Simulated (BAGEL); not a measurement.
# A workflow on C2H4GaN (SMILES N=C=[CH][GaH2])

Wanted: a single-point energy (HF/cc-pVDZ), then the energy (NEVPT2(2,2)/cc-pVDZ), then a single-point energy (CASPT2(2,2)/cc-pVDZ) of C2H4GaN. 

Program for the calculation: BAGEL 1.2.2.

1 further run of the same task is left out (set aside as unsound or not needed).

## Step 1: The molecule

C2H4GaN has 8 atoms, charge 0, and is taken as a singlet. SMILES: `N=C=[CH][GaH2]`. The C3–H6 distance was set to 3.036 Å, away from the relaxed value. At this shape a bond of the SMILES string is far longer than usual.

Bond lengths: N1–C2 1.214 Å, C2–C3 1.309 Å, C3–Ga4 1.931 Å, N1–H5 1.014 Å, Ga4–H7 1.565 Å, Ga4–H8 1.565 Å. Angles: N1–C2–C3 173.8°, C2–C3–Ga4 119.1°, C2–N1–H5 119.2°, C3–Ga4–H7 118.3°, C3–Ga4–H8 118.1°, H7–Ga4–H8 123.7°.

## Step 2: A single-point energy at HF/cc-pVDZ (density fitting with svp-jkfit) (run 1)

hf.json reads:

```json
{ "bagel" : [

{
  "title" : "molecule",
  "basis" : "cc-pvdz.json",
  "df_basis" : "svp-jkfit",
  "angstrom" : "true",
  "geometry" : [
    { "atom" : "N", "xyz" : [   -0.685853,    1.974941,   -2.514908 ] },
    { "atom" : "C", "xyz" : [   -0.657153,    1.028141,   -1.756308 ] },
    { "atom" : "C", "xyz" : [   -0.550453,   -0.061059,   -1.037508 ] },
    { "atom" : "Ga", "xyz" : [   -1.404053,   -1.680359,   -1.653108 ] },
    { "atom" : "H", "xyz" : [   -1.434153,    2.653841,   -2.430508 ] },
    { "atom" : "H", "xyz" : [    1.040500,    0.073900,    1.545200 ] },
    { "atom" : "H", "xyz" : [   -1.254653,   -2.973159,   -0.784008 ] },
    { "atom" : "H", "xyz" : [   -2.213353,   -1.623559,   -2.991008 ] }
  ]
},
{
  "title" : "hf"
},
{
  "title" : "print",
  "file" : "orbitals.molden",
  "orbitals" : "true"
}

]}
```

The basis set cc-pVDZ is read from a file made from the Basis Set Exchange's data (not shown).

Run with:

```bash
$ BAGEL_NUM_THREADS=1 BAGEL hf.json > hf.out
```

What it wrote:

```text
* using 1 threads per process

  ===============================================================
  ===============================================================

  *** Geometry ***

  { "atom" : "N", "xyz" : [     -1.296074,      3.732098,     -4.752487 ] },
  { "atom" : "C", "xyz" : [     -1.241839,      1.942905,     -3.318941 ] },
  { "atom" : "C", "xyz" : [     -1.040205,     -0.115385,     -1.960606 ] },
  { "atom" : "Ga", "xyz" : [     -2.653276,     -3.175418,     -3.123921 ] },
  { "atom" : "H", "xyz" : [     -2.710156,      5.015033,     -4.592994 ] },
  { "atom" : "H", "xyz" : [      1.966260,      0.139651,      2.920005 ] },
  { "atom" : "H", "xyz" : [     -2.370951,     -5.618456,     -1.481560 ] },
  { "atom" : "H", "xyz" : [     -4.182631,     -3.068082,     -5.652186 ] },

  Number of auxiliary basis functions:      565

  Since a DF basis is specified, we compute 2- and 3-index integrals:
    o Being stored without compression. Storage requirement is 0.036 GB

  Number of basis functions:       89
  Number of electrons      :       54

    * METHOD: MOLECULE                             0.19

  *** RHF ***

  === Nuclear Repulsion ===
   201.2575681740

      * DIIS with orbital gradients will be used.

  === RHF iteration (cc-pvdz.json) ===
      0      -2055.05639827          0.01497202           0.05
      1      -2054.95478790          0.02218965           0.05
      2      -2055.38181482          0.00526334           0.05
      3      -2055.40487302          0.00270394           0.05
      4      -2055.40997889          0.00084464           0.05
      5      -2055.41075131          0.00025056           0.05
      6      -2055.41080239          0.00008829           0.05
      7      -2055.41081640          0.00003328           0.05
      8      -2055.41081929          0.00001550           0.05
      9      -2055.41082018          0.00000927           0.05
     10      -2055.41082058          0.00000640           0.05
     11      -2055.41082085          0.00000382           0.05
     12      -2055.41082095          0.00000127           0.05
     13      -2055.41082095          0.00000047           0.05
     14      -2055.41082095          0.00000026           0.05
     15      -2055.41082095          0.00000010           0.05
     16      -2055.41082095          0.00000006           0.05
     17      -2055.41082095          0.00000003           0.05
     18      -2055.41082095          0.00000002           0.05
     19      -2055.41082095          0.00000001           0.05
     20      -2055.41082095          0.00000001           0.05
    * SCF iteration converged.

    * Permanent dipole moment:
           (    1.013781,    -0.308320,     0.662779) a.u.

    * METHOD: HF                                   1.21

    * METHOD: PRINT                                0.01

  ===============================================================
```

It took 1.6 s on 1 thread of AMD EPYC 9R45 (Zen 5), shared host; peak memory 0.16 GiB.

## Step 3: The energy at NEVPT2(2,2)/cc-pVDZ (density fitting with svp-jkfit) (run 2)

job.json reads:

```json
{ "bagel" : [

{
  "title" : "molecule",
  "basis" : "cc-pvdz.json",
  "df_basis" : "svp-jkfit",
  "angstrom" : true,
  "geometry" : [
    { "atom" : "N", "xyz" : [      -0.685853,       1.974941,      -2.514908 ] },
    { "atom" : "C", "xyz" : [      -0.657153,       1.028141,      -1.756308 ] },
    { "atom" : "C", "xyz" : [      -0.550453,      -0.061059,      -1.037508 ] },
    { "atom" : "Ga", "xyz" : [      -1.404053,      -1.680359,      -1.653108 ] },
    { "atom" : "H", "xyz" : [      -1.434153,       2.653841,      -2.430508 ] },
    { "atom" : "H", "xyz" : [       1.040500,       0.073900,       1.545200 ] },
    { "atom" : "H", "xyz" : [      -1.254653,      -2.973159,      -0.784008 ] },
    { "atom" : "H", "xyz" : [      -2.213353,      -1.623559,      -2.991008 ] }
  ]
},

{
  "title" : "hf"
},

{
  "title" : "nevpt2",
  "nstate" : 1,
  "nact" : 2,
  "nclosed" : 26,
  "active" : [27, 28],
  "maxiter" : 200,
  "natocc" : true,
  "ncore" : 12
},

{
  "title" : "print",
  "file" : "orbitals.molden",
  "orbitals" : true
}

]}
```

The basis set cc-pVDZ is read from a file made from the Basis Set Exchange's data (not shown).

Run with:

```bash
$ BAGEL_NUM_THREADS=1 BAGEL job.json > job.out
```

What it wrote:

```text
* using 1 threads per process

  ===============================================================
  ===============================================================

  *** Geometry ***

  { "atom" : "N", "xyz" : [     -1.296074,      3.732098,     -4.752487 ] },
  { "atom" : "C", "xyz" : [     -1.241839,      1.942905,     -3.318941 ] },
  { "atom" : "C", "xyz" : [     -1.040205,     -0.115385,     -1.960606 ] },
[... 4 lines of this table left out ...]
  { "atom" : "H", "xyz" : [     -4.182631,     -3.068082,     -5.652186 ] },

  Number of auxiliary basis functions:      565

  Since a DF basis is specified, we compute 2- and 3-index integrals:
    o Being stored without compression. Storage requirement is 0.036 GB

  Number of basis functions:       89
  Number of electrons      :       54

    * METHOD: MOLECULE                             0.19

  *** RHF ***

  === Nuclear Repulsion ===
   201.2575681740

      * DIIS with orbital gradients will be used.

  === RHF iteration (cc-pvdz.json) ===
      0      -2055.05639827          0.01497202           0.06
      1      -2054.95478790          0.02218965           0.05
      2      -2055.38181482          0.00526334           0.05
[... 17 lines of this table left out ...]
     20      -2055.41082095          0.00000001           0.06
    * SCF iteration converged.

    * Permanent dipole moment:
           (    1.013781,    -0.308320,     0.662779) a.u.

    * METHOD: HF                                   1.22

    * freezing 12 orbitals
  ---------------------------
      CASSCF calculation
  ---------------------------

    ==== Active orbitals : =====
         Orbital 27
         Orbital 28
    ============================

    * nstate   :      1
    * nclosed  :     26
    * nact     :      2
    * nvirt    :     61
  === CASSCF iteration (cc-pvdz.json) ===

    * Using the second-order algorithm

      0  0     -2055.50980080     5.53e-03      0.01

      1  0     -2055.53622209     8.74e-04      0.32
[... 13 lines of this table left out ...]
      8  0     -2055.53701033     1.00e-08      0.26

    * Second-order optimization converged. *

     guess   0:   closed 1.                   open ..

  === FCI iteration ===

      0  0     -2055.39203825     9.46e-02      0.00
      1  0     -2055.53700391     7.85e-04      0.00
      2  0 *   -2055.53701033     6.33e-16      0.00

     * ci vector, state   0, <S^2> = 0.0000
       2.     0.7938596122
       .2    -0.6081010740

  === DF-NEVPT2 calculation ===

    * 3-index integral transformation done
    * assembly done

      NEVPT2 correlation energy:   -0.4762136493      0.13

          (+0)     -0.4045268718
          (+0)'    -0.0099619235
          (+1)     -0.0191463422
          (+1)'    -0.0000000000
          (+2)     -0.0000705037
          (-1)     -0.0422960194
          (-1)'     0.0000000000
          (-2)     -0.0002119887

      NEVPT2 total energy:       -2056.0132239780

    * METHOD: NEVPT2                               3.01

    * METHOD: PRINT                                0.01

  ===============================================================
```

Run time: 4.8 s. Hardware: 1 thread of AMD EPYC 9R45 (Zen 5), shared host; peak memory 0.16 GiB.

## Step 4: The energy at CASPT2(2,2)/cc-pVDZ (density fitting with svp-jkfit) (run 3)

calc.json reads:

```json
{ "bagel": [

{
  "title": "molecule",
  "basis": "cc-pvdz.json",
  "df_basis": "svp-jkfit",
  "angstrom": true,
  "geometry": [
    { "atom": "N", "xyz": [      -0.685853,       1.974941,      -2.514908 ] },
    { "atom": "C", "xyz": [      -0.657153,       1.028141,      -1.756308 ] },
    { "atom": "C", "xyz": [      -0.550453,      -0.061059,      -1.037508 ] },
    { "atom": "Ga", "xyz": [      -1.404053,      -1.680359,      -1.653108 ] },
    { "atom": "H", "xyz": [      -1.434153,       2.653841,      -2.430508 ] },
    { "atom": "H", "xyz": [       1.040500,       0.073900,       1.545200 ] },
    { "atom": "H", "xyz": [      -1.254653,      -2.973159,      -0.784008 ] },
    { "atom": "H", "xyz": [      -2.213353,      -1.623559,      -2.991008 ] }
  ]
},

{ "title": "hf" },

{ "title": "casscf", "nstate": 1, "nact": 2, "nclosed": 26, "active": [27, 28], "maxiter": 200, "natocc": true },

{ "title": "print", "file": "orbitals.molden", "orbitals": true },

{ "title": "smith", "method": "caspt2", "ms": true, "xms": true, "sssr": true, "shift": 0.2, "shift_imag": true, "ncore": 12 }

]}
```

The basis set cc-pVDZ is read from a file made from the Basis Set Exchange's data (not shown).

Run with:

```bash
$ BAGEL_NUM_THREADS=1 BAGEL calc.json > calc.out
```

What it wrote:

```text
* using 1 threads per process

  ===============================================================
  ===============================================================

  *** Geometry ***

  { "atom" : "N", "xyz" : [     -1.296074,      3.732098,     -4.752487 ] },
  { "atom" : "C", "xyz" : [     -1.241839,      1.942905,     -3.318941 ] },
  { "atom" : "C", "xyz" : [     -1.040205,     -0.115385,     -1.960606 ] },
[... 4 lines of this table left out ...]
  { "atom" : "H", "xyz" : [     -4.182631,     -3.068082,     -5.652186 ] },

  Number of auxiliary basis functions:      565

  Since a DF basis is specified, we compute 2- and 3-index integrals:
    o Being stored without compression. Storage requirement is 0.036 GB

  Number of basis functions:       89
  Number of electrons      :       54

    * METHOD: MOLECULE                             0.20

  *** RHF ***

  === Nuclear Repulsion ===
   201.2575681740

      * DIIS with orbital gradients will be used.

[... 6 lines left out ...]
    * SCF iteration converged.
[... 1 line left out ...]
    * Permanent dipole moment:
[... 27 lines left out ...]
    * Second-order optimization converged. *
[... 9 lines left out ...]
     * ci vector, state   0, <S^2> = 0.0000
[... 16 lines left out ...]
    * Zeroth order energy : state  0       -0.3779956393

    * CASPT2 iteration is performed using orthogonal basis

      -------------------------------------------  CASPT2 iteration  ---------------------------------------------------
       #      aibj      arbs      arbi      airj      risj      airs      arst      rist         Etot      error   time
      ------------------------------------------------------------------------------------------------------------------

       0  -0.40236  -0.00029  -0.04680  -0.02200  -0.00013  -0.00980  -0.00000  -0.00000   -0.4813835  0.0005658   0.07
       1  -0.40241  -0.00029  -0.04686  -0.02203  -0.00014  -0.00997  -0.00000  -0.00000   -0.4816927  0.0000908   0.05
       2  -0.40241  -0.00029  -0.04686  -0.02203  -0.00014  -0.00997  -0.00000  -0.00000   -0.4817010  0.0000123   0.05
       3  -0.40241  -0.00029  -0.04686  -0.02203  -0.00014  -0.00998  -0.00000  -0.00000   -0.4817012  0.0000017   0.06
       4  -0.40241  -0.00029  -0.04686  -0.02203  -0.00014  -0.00998   0.00000  -0.00000   -0.4817012  0.0000002   0.06

      ------------------------------------------------------------------------------------------------------------------

    * CASPT2 energy : state  0    -2056.0228017520
        w/o shift correction      -2056.0187115423
        reference weight              0.8359974704

    * METHOD: SMITH                                0.46

  ===============================================================
```

Run time: 5.1 s. Hardware: 1 thread of AMD EPYC 9R45 (Zen 5), shared host; peak memory 0.24 GiB.

## Step 5: What came out

```
                                quantity           value
         run 1, HF/cc-pVDZ: total energy  -2055.41082 Eh
        run 1, HF/cc-pVDZ: dipole moment          3.18 D
          run 1, HF/cc-pVDZ: HOMO energy        -7.91 eV
          run 1, HF/cc-pVDZ: LUMO energy        -2.05 eV
        run 1, HF/cc-pVDZ: HOMO–LUMO gap         5.86 eV
run 2, NEVPT2(2,2)/cc-pVDZ: total energy  -2056.01322 Eh
run 3, CASPT2(2,2)/cc-pVDZ: total energy  -2056.02280 Eh
```
